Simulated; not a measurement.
# A B vacancy in zincblende BN, 63 atoms, charge −3, part 2 of 2

PAW. The steps go on from the part before.

### Step 4. Nudged elastic band for the jump

Input file in.yaml:

```yaml
crystal:
  lattice:
    - [7.211591, 0.000000, 0.000000]
    - [0.000000, 7.211591, 0.000000]
    - [0.000000, 0.000000, 7.211591]
  atoms:
    - { symbol: B, position: [0.000141, 0.999775, 0.999277] }
    - { symbol: B, position: [0.000059, 0.999690, 0.499496] }
    - { symbol: B, position: [0.000058, 0.499994, 0.999193] }
    - { symbol: B, position: [0.000132, 0.499763, 0.499265] }
    - { symbol: B, position: [0.500361, 0.999690, 0.999193] }
    - { symbol: B, position: [0.500128, 0.999768, 0.499265] }
    - { symbol: B, position: [0.500129, 0.499763, 0.999270] }
    - { symbol: B, position: [0.251036, 0.250669, 0.999712] }
    - { symbol: B, position: [0.254765, 0.254399, 0.504183] }
    - { symbol: B, position: [0.250886, 0.749020, 0.998967] }
    - { symbol: B, position: [0.254306, 0.745562, 0.494623] }
    - { symbol: B, position: [0.749387, 0.250520, 0.998966] }
    - { symbol: B, position: [0.745928, 0.253941, 0.494623] }
    - { symbol: B, position: [0.749277, 0.748910, 0.999333] }
    - { symbol: B, position: [0.745371, 0.745005, 0.503595] }
    - { symbol: B, position: [0.251036, 0.000209, 0.250172] }
    - { symbol: B, position: [0.250886, 0.999464, 0.748523] }
    - { symbol: B, position: [0.254765, 0.504681, 0.253902] }
    - { symbol: B, position: [0.254307, 0.495120, 0.745064] }
    - { symbol: B, position: [0.749386, 0.999465, 0.250022] }
    - { symbol: B, position: [0.749277, 0.999831, 0.748413] }
    - { symbol: B, position: [0.745928, 0.495121, 0.253444] }
    - { symbol: B, position: [0.745371, 0.504092, 0.744508] }
    - { symbol: B, position: [0.000576, 0.250670, 0.250172] }
    - { symbol: B, position: [0.999831, 0.250519, 0.748523] }
    - { symbol: B, position: [0.999830, 0.749021, 0.250022] }
    - { symbol: B, position: [0.000197, 0.748910, 0.748412] }
    - { symbol: B, position: [0.505047, 0.254400, 0.253902] }
    - { symbol: B, position: [0.495487, 0.253941, 0.745065] }
    - { symbol: B, position: [0.495487, 0.745562, 0.253443] }
    - { symbol: B, position: [0.504458, 0.745005, 0.744507] }
    - { symbol: N, position: [0.125697, 0.125331, 0.124833] }
    - { symbol: N, position: [0.123267, 0.122899, 0.624634] }
    - { symbol: N, position: [0.123267, 0.625132, 0.122403] }
    - { symbol: N, position: [0.125546, 0.624599, 0.624103] }
    - { symbol: N, position: [0.625499, 0.122900, 0.122402] }
    - { symbol: N, position: [0.624967, 0.125181, 0.624102] }
    - { symbol: N, position: [0.624967, 0.624600, 0.124682] }
    - { symbol: N, position: [0.635227, 0.634860, 0.634362] }
    - { symbol: N, position: [0.376111, 0.375743, 0.124890] }
    - { symbol: N, position: [0.365357, 0.364988, 0.634898] }
    - { symbol: N, position: [0.375345, 0.877184, 0.122427] }
    - { symbol: N, position: [0.375789, 0.874926, 0.624036] }
    - { symbol: N, position: [0.877551, 0.374979, 0.122428] }
    - { symbol: N, position: [0.875291, 0.375422, 0.624036] }
    - { symbol: N, position: [0.875228, 0.874863, 0.124633] }
    - { symbol: N, position: [0.877272, 0.876904, 0.624551] }
    - { symbol: N, position: [0.376110, 0.125387, 0.375246] }
    - { symbol: N, position: [0.375345, 0.122925, 0.876686] }
    - { symbol: N, position: [0.365356, 0.635395, 0.364491] }
    - { symbol: N, position: [0.375789, 0.624534, 0.874428] }
    - { symbol: N, position: [0.877551, 0.122925, 0.374480] }
    - { symbol: N, position: [0.875229, 0.125130, 0.874365] }
    - { symbol: N, position: [0.875291, 0.624534, 0.374925] }
    - { symbol: N, position: [0.877272, 0.625049, 0.876408] }
    - { symbol: N, position: [0.125753, 0.375744, 0.375246] }
    - { symbol: N, position: [0.123292, 0.374978, 0.876687] }
    - { symbol: N, position: [0.123292, 0.877184, 0.374480] }
    - { symbol: N, position: [0.125498, 0.874861, 0.874364] }
    - { symbol: N, position: [0.635761, 0.364990, 0.364493] }
    - { symbol: N, position: [0.624901, 0.375422, 0.874428] }
    - { symbol: N, position: [0.624901, 0.874925, 0.374924] }
    - { symbol: N, position: [0.625417, 0.876905, 0.876407] }
  symmetry: { detect: false }
kpoints:
  mp_grid: { grid: [1, 1, 1], shift: [0.25, 0.25, 0.25] }
hamiltonian:
  xc: pbesol
total_charge: -3
scf:
  occupations: { method: fermi_dirac, width: 0.01 }
neb:
  images: 5
  f_tol: 0.06
  max_iterations: 90
  relax_end_points: true
  final_atoms:
    - { symbol: B, position: [0.000141, 0.999775, 0.999277] }
    - { symbol: B, position: [0.000059, 0.999690, 0.499496] }
    - { symbol: B, position: [0.000058, 0.499994, 0.999193] }
    - { symbol: B, position: [0.000132, 0.499763, 0.499265] }
    - { symbol: B, position: [0.500361, 0.999690, 0.999193] }
    - { symbol: B, position: [0.500128, 0.999768, 0.499265] }
    - { symbol: B, position: [0.500129, 0.499763, 0.999270] }
    - { symbol: B, position: [0.251036, 0.250669, 0.999712] }
    - { symbol: B, position: [0.254765, 0.254399, 0.504183] }
    - { symbol: B, position: [0.250886, 0.749020, 0.998967] }
    - { symbol: B, position: [0.254306, 0.745562, 0.494623] }
    - { symbol: B, position: [0.749387, 0.250520, 0.998966] }
    - { symbol: B, position: [0.745928, 0.253941, 0.494623] }
    - { symbol: B, position: [0.749277, 0.748910, 0.999333] }
    - { symbol: B, position: [0.745371, 0.745005, 0.503595] }
    - { symbol: B, position: [0.251036, 0.000209, 0.250172] }
    - { symbol: B, position: [0.250886, 0.999464, 0.748523] }
    - { symbol: B, position: [0.254765, 0.504681, 0.253902] }
    - { symbol: B, position: [0.254307, 0.495120, 0.745064] }
    - { symbol: B, position: [0.749386, 0.999465, 0.250022] }
    - { symbol: B, position: [0.749277, 0.999831, 0.748413] }
    - { symbol: B, position: [0.745928, 0.495121, 0.253444] }
    - { symbol: B, position: [0.745371, 0.504092, 0.744508] }
    - { symbol: B, position: [0.000576, 0.250670, 0.250172] }
    - { symbol: B, position: [0.999831, 0.250519, 0.748523] }
    - { symbol: B, position: [0.999830, 0.749021, 0.250022] }
    - { symbol: B, position: [0.000197, 0.748910, 0.748412] }
    - { symbol: B, position: [0.505047, 0.254400, 0.253902] }
    - { symbol: B, position: [0.495487, 0.253941, 0.745065] }
    - { symbol: B, position: [0.495487, 0.745562, 0.253443] }
    - { symbol: B, position: [0.500000, 0.500000, 0.500000] }
    - { symbol: N, position: [0.125697, 0.125331, 0.124833] }
    - { symbol: N, position: [0.123267, 0.122899, 0.624634] }
    - { symbol: N, position: [0.123267, 0.625132, 0.122403] }
    - { symbol: N, position: [0.125546, 0.624599, 0.624103] }
    - { symbol: N, position: [0.625499, 0.122900, 0.122402] }
    - { symbol: N, position: [0.624967, 0.125181, 0.624102] }
    - { symbol: N, position: [0.624967, 0.624600, 0.124682] }
    - { symbol: N, position: [0.635227, 0.634860, 0.634362] }
    - { symbol: N, position: [0.376111, 0.375743, 0.124890] }
    - { symbol: N, position: [0.365357, 0.364988, 0.634898] }
    - { symbol: N, position: [0.375345, 0.877184, 0.122427] }
    - { symbol: N, position: [0.375789, 0.874926, 0.624036] }
    - { symbol: N, position: [0.877551, 0.374979, 0.122428] }
    - { symbol: N, position: [0.875291, 0.375422, 0.624036] }
    - { symbol: N, position: [0.875228, 0.874863, 0.124633] }
    - { symbol: N, position: [0.877272, 0.876904, 0.624551] }
    - { symbol: N, position: [0.376110, 0.125387, 0.375246] }
    - { symbol: N, position: [0.375345, 0.122925, 0.876686] }
    - { symbol: N, position: [0.365356, 0.635395, 0.364491] }
    - { symbol: N, position: [0.375789, 0.624534, 0.874428] }
    - { symbol: N, position: [0.877551, 0.122925, 0.374480] }
    - { symbol: N, position: [0.875229, 0.125130, 0.874365] }
    - { symbol: N, position: [0.875291, 0.624534, 0.374925] }
    - { symbol: N, position: [0.877272, 0.625049, 0.876408] }
    - { symbol: N, position: [0.125753, 0.375744, 0.375246] }
    - { symbol: N, position: [0.123292, 0.374978, 0.876687] }
    - { symbol: N, position: [0.123292, 0.877184, 0.374480] }
    - { symbol: N, position: [0.125498, 0.874861, 0.874364] }
    - { symbol: N, position: [0.635761, 0.364990, 0.364493] }
    - { symbol: N, position: [0.624901, 0.375422, 0.874428] }
    - { symbol: N, position: [0.624901, 0.874925, 0.374924] }
    - { symbol: N, position: [0.625417, 0.876905, 0.876407] }
```

The run is started by

```sh
$ dft run in.yaml --threads 8 --pin off --max-ram 118750MiB --runs-dir r --events-out ev --progress --plain --backend cuda --devices 0, --max-vram 170GiB
```

From the report of the run (the log itself wasn't saved):

```
                           item             value
                    plane waves              7249
                       k points                 1
                          bands               191
                      electrons               256
SCF iterations of the last step                 5
               free energy (eV)       -16882.2458
        E at zero smearing (eV)       -16882.2458
              Fermi energy (eV)            13.995
           largest force (eV/Å)  0.055 on atom 31
```

It took 27 s on 1 × NVIDIA GB200 with 8 threads of Arm Neoverse-V2, shared host; peak host memory 1.9 GiB.

The converged band, image by image:

```
image  path (Å)  energy (eV)  B31: x      y  z (Å)
    0      0.00        0.000   3.638  5.373  5.369
    1      0.46        0.966   3.477  5.104  5.100
    2      0.92        2.528   3.345  4.805  4.802
    3      1.37        3.501   3.302  4.497  4.493
    4      1.82        2.552   3.350  4.194  4.191
    5      2.27        0.982   3.485  3.902  3.899
    6      2.73        0.000   3.642  3.638  3.635
```

At the highest image the nearest atoms to B31 are N39 at 1.38 Å, N41 at 1.88 Å, N50 at 1.88 Å, N51 at 1.90 Å, N43 at 1.90 Å.

The barrier read from these images is 3.50 eV, at the single k point (¼, ¼, ¼) in a cell of 63 atoms.

### Step 5. Single point with HSE06

Input file in.yaml:

```yaml
crystal:
  lattice:
    - [7.211591, 0.000000, 0.000000]
    - [0.000000, 7.211591, 0.000000]
    - [0.000000, 0.000000, 7.211591]
  atoms:
    - { symbol: B, position: [0.001057, 0.999081, 0.998587] }
    - { symbol: B, position: [0.000235, 0.002125, 0.499407] }
    - { symbol: B, position: [0.000235, 0.499900, 0.001632] }
    - { symbol: B, position: [0.998796, 0.499497, 0.499004] }
    - { symbol: B, position: [0.506951, 0.996015, 0.995522] }
    - { symbol: B, position: [0.498593, 0.996181, 0.500450] }
    - { symbol: B, position: [0.498593, 0.500944, 0.995687] }
    - { symbol: B, position: [0.251916, 0.249008, 0.000395] }
    - { symbol: B, position: [0.256000, 0.256083, 0.502127] }
    - { symbol: B, position: [0.255728, 0.747247, 0.993376] }
    - { symbol: B, position: [0.240904, 0.757319, 0.492543] }
    - { symbol: B, position: [0.751463, 0.249380, 0.999463] }
    - { symbol: B, position: [0.745659, 0.253121, 0.495633] }
    - { symbol: B, position: [0.745255, 0.753213, 0.995602] }
    - { symbol: B, position: [0.752049, 0.747540, 0.500856] }
    - { symbol: B, position: [0.251916, 0.000888, 0.248515] }
    - { symbol: B, position: [0.255728, 0.993869, 0.746754] }
    - { symbol: B, position: [0.256000, 0.502620, 0.255589] }
    - { symbol: B, position: [0.240904, 0.493037, 0.756825] }
    - { symbol: B, position: [0.751463, 0.999957, 0.248887] }
    - { symbol: B, position: [0.745255, 0.996096, 0.752720] }
    - { symbol: B, position: [0.745659, 0.496126, 0.252627] }
    - { symbol: B, position: [0.752049, 0.501350, 0.747047] }
    - { symbol: B, position: [0.001145, 0.250510, 0.250016] }
    - { symbol: B, position: [0.000372, 0.247418, 0.749489] }
    - { symbol: B, position: [0.000372, 0.749982, 0.246925] }
    - { symbol: B, position: [0.998443, 0.750179, 0.749685] }
    - { symbol: B, position: [0.507209, 0.253556, 0.253062] }
    - { symbol: B, position: [0.498548, 0.253509, 0.748273] }
    - { symbol: B, position: [0.498548, 0.748767, 0.253016] }
    - { symbol: B, position: [0.457891, 0.623516, 0.623024] }
    - { symbol: N, position: [0.127072, 0.125138, 0.124644] }
    - { symbol: N, position: [0.128300, 0.125129, 0.624671] }
    - { symbol: N, position: [0.128300, 0.625165, 0.124636] }
    - { symbol: N, position: [0.119227, 0.625207, 0.624714] }
    - { symbol: N, position: [0.626930, 0.124928, 0.124434] }
    - { symbol: N, position: [0.622969, 0.125145, 0.624592] }
    - { symbol: N, position: [0.622969, 0.625086, 0.124652] }
    - { symbol: N, position: [0.648910, 0.624549, 0.624055] }
    - { symbol: N, position: [0.377321, 0.375248, 0.126399] }
    - { symbol: N, position: [0.368359, 0.379526, 0.636746] }
    - { symbol: N, position: [0.377097, 0.875016, 0.123094] }
    - { symbol: N, position: [0.368319, 0.871232, 0.612711] }
    - { symbol: N, position: [0.877994, 0.375435, 0.123900] }
    - { symbol: N, position: [0.878256, 0.372077, 0.624544] }
    - { symbol: N, position: [0.877977, 0.874599, 0.125156] }
    - { symbol: N, position: [0.877874, 0.877898, 0.624623] }
    - { symbol: N, position: [0.377321, 0.126892, 0.374754] }
    - { symbol: N, position: [0.377097, 0.123588, 0.874523] }
    - { symbol: N, position: [0.368359, 0.637240, 0.379032] }
    - { symbol: N, position: [0.368320, 0.613204, 0.870738] }
    - { symbol: N, position: [0.877994, 0.124394, 0.374941] }
    - { symbol: N, position: [0.877977, 0.125649, 0.874105] }
    - { symbol: N, position: [0.878256, 0.625038, 0.371584] }
    - { symbol: N, position: [0.877874, 0.625116, 0.877404] }
    - { symbol: N, position: [0.127464, 0.376137, 0.375644] }
    - { symbol: N, position: [0.119785, 0.371020, 0.878734] }
    - { symbol: N, position: [0.119785, 0.879228, 0.370527] }
    - { symbol: N, position: [0.127354, 0.874217, 0.873724] }
    - { symbol: N, position: [0.634878, 0.366666, 0.366172] }
    - { symbol: N, position: [0.627360, 0.375278, 0.874315] }
    - { symbol: N, position: [0.627360, 0.874809, 0.374784] }
    - { symbol: N, position: [0.634746, 0.883484, 0.882991] }
  symmetry: { detect: false }
kpoints:
  mp_grid: { grid: [1, 1, 1], shift: [0.25, 0.25, 0.25] }
hamiltonian:
  xc: hse06
total_charge: -3
scf:
  occupations: { method: fermi_dirac, width: 0.01 }
output:
  forces: true
  eigenvalues: true
  populations: true
  charged_corrections: { epsilon: 7.1 }
  eigenstates: { kpoints: [[0.25, 0.25, 0.25]], e_range: [-6.0, 6.0], localisation: true }
```

The run is started by

```sh
$ dft run in.yaml --threads 8 --pin off --max-ram 118750MiB --runs-dir r --events-out ev --progress --plain --backend cuda --devices 0, --max-vram 170GiB
```

Only the run's report was kept, not its log:

```
                   item             value
            plane waves              7249
               k points                 1
                  bands               191
              electrons               256
         SCF iterations                15
   outer exchange loops                 2
       free energy (eV)       -17154.3372
E at zero smearing (eV)       -17154.3372
      Fermi energy (eV)            13.883
   largest force (eV/Å)  0.326 on atom 31
     monopole term (eV)             3.591
```

It took 5.6 s on 1 × NVIDIA GB200 with 8 threads of Arm Neoverse-V2, shared host; peak host memory 2.2 GiB.

Spacing of the frontier levels at the single k point (¼, ¼, ¼): 5.11 eV (11.328 to 16.439 eV).

The states next to the gap (eigenstates.tsv), from the top filled level:

```
level (eV)  spin  filling  atoms sharing it  main element  its share  largest atom
     -0.26  both     2.00               6.1             N       0.86    N63 (0.35)
      0.00  both     2.00               5.9             N       0.85    N60 (0.29)
      5.11  both     0.00              16.2             B       0.59    B31 (0.21)
```

### Step 6. Summary of results

What follows sums up all 2 parts.

| level | time | top filled to lowest empty (eV) |
| --- | --- | --- |
| PBEsol, relaxation | 4 s (GPU) | 3.95 |
| HSE06 | 5.5 s (GPU) | 5.57 |
| HSE06, at the band's top | 5.6 s (GPU) | 5.11 |

| quantity | value |
| --- | --- |
| relaxation | 7 recorded steps, 3.34 eV gained |
| largest shift | 0.15 Å (N50 and others alike) |
| barrier forwards, backwards | 3.50, 3.50 eV |
| jump | B by 2.45 Å |
| band iterations | 8 |
| top less start by HSE06 | 3.81 eV |

The relaxation lowers the energy by 3.34 eV; the largest shift is 0.15 Å (N50 and others alike). The PBEsol barrier is 3.50 eV forwards and 3.50 eV back, about 135 times kT at 300 K, without charge corrections. The cell's size and k points aren't converged for it. The top is a first-order saddle. On the same two geometries HSE06 gives 3.81 eV. At the same k points, PBEsol gives a spacing 1.62 eV smaller than the 5.57 eV of HSE06. In a defect cell this spacing can involve defect levels, so it need not be the gap.
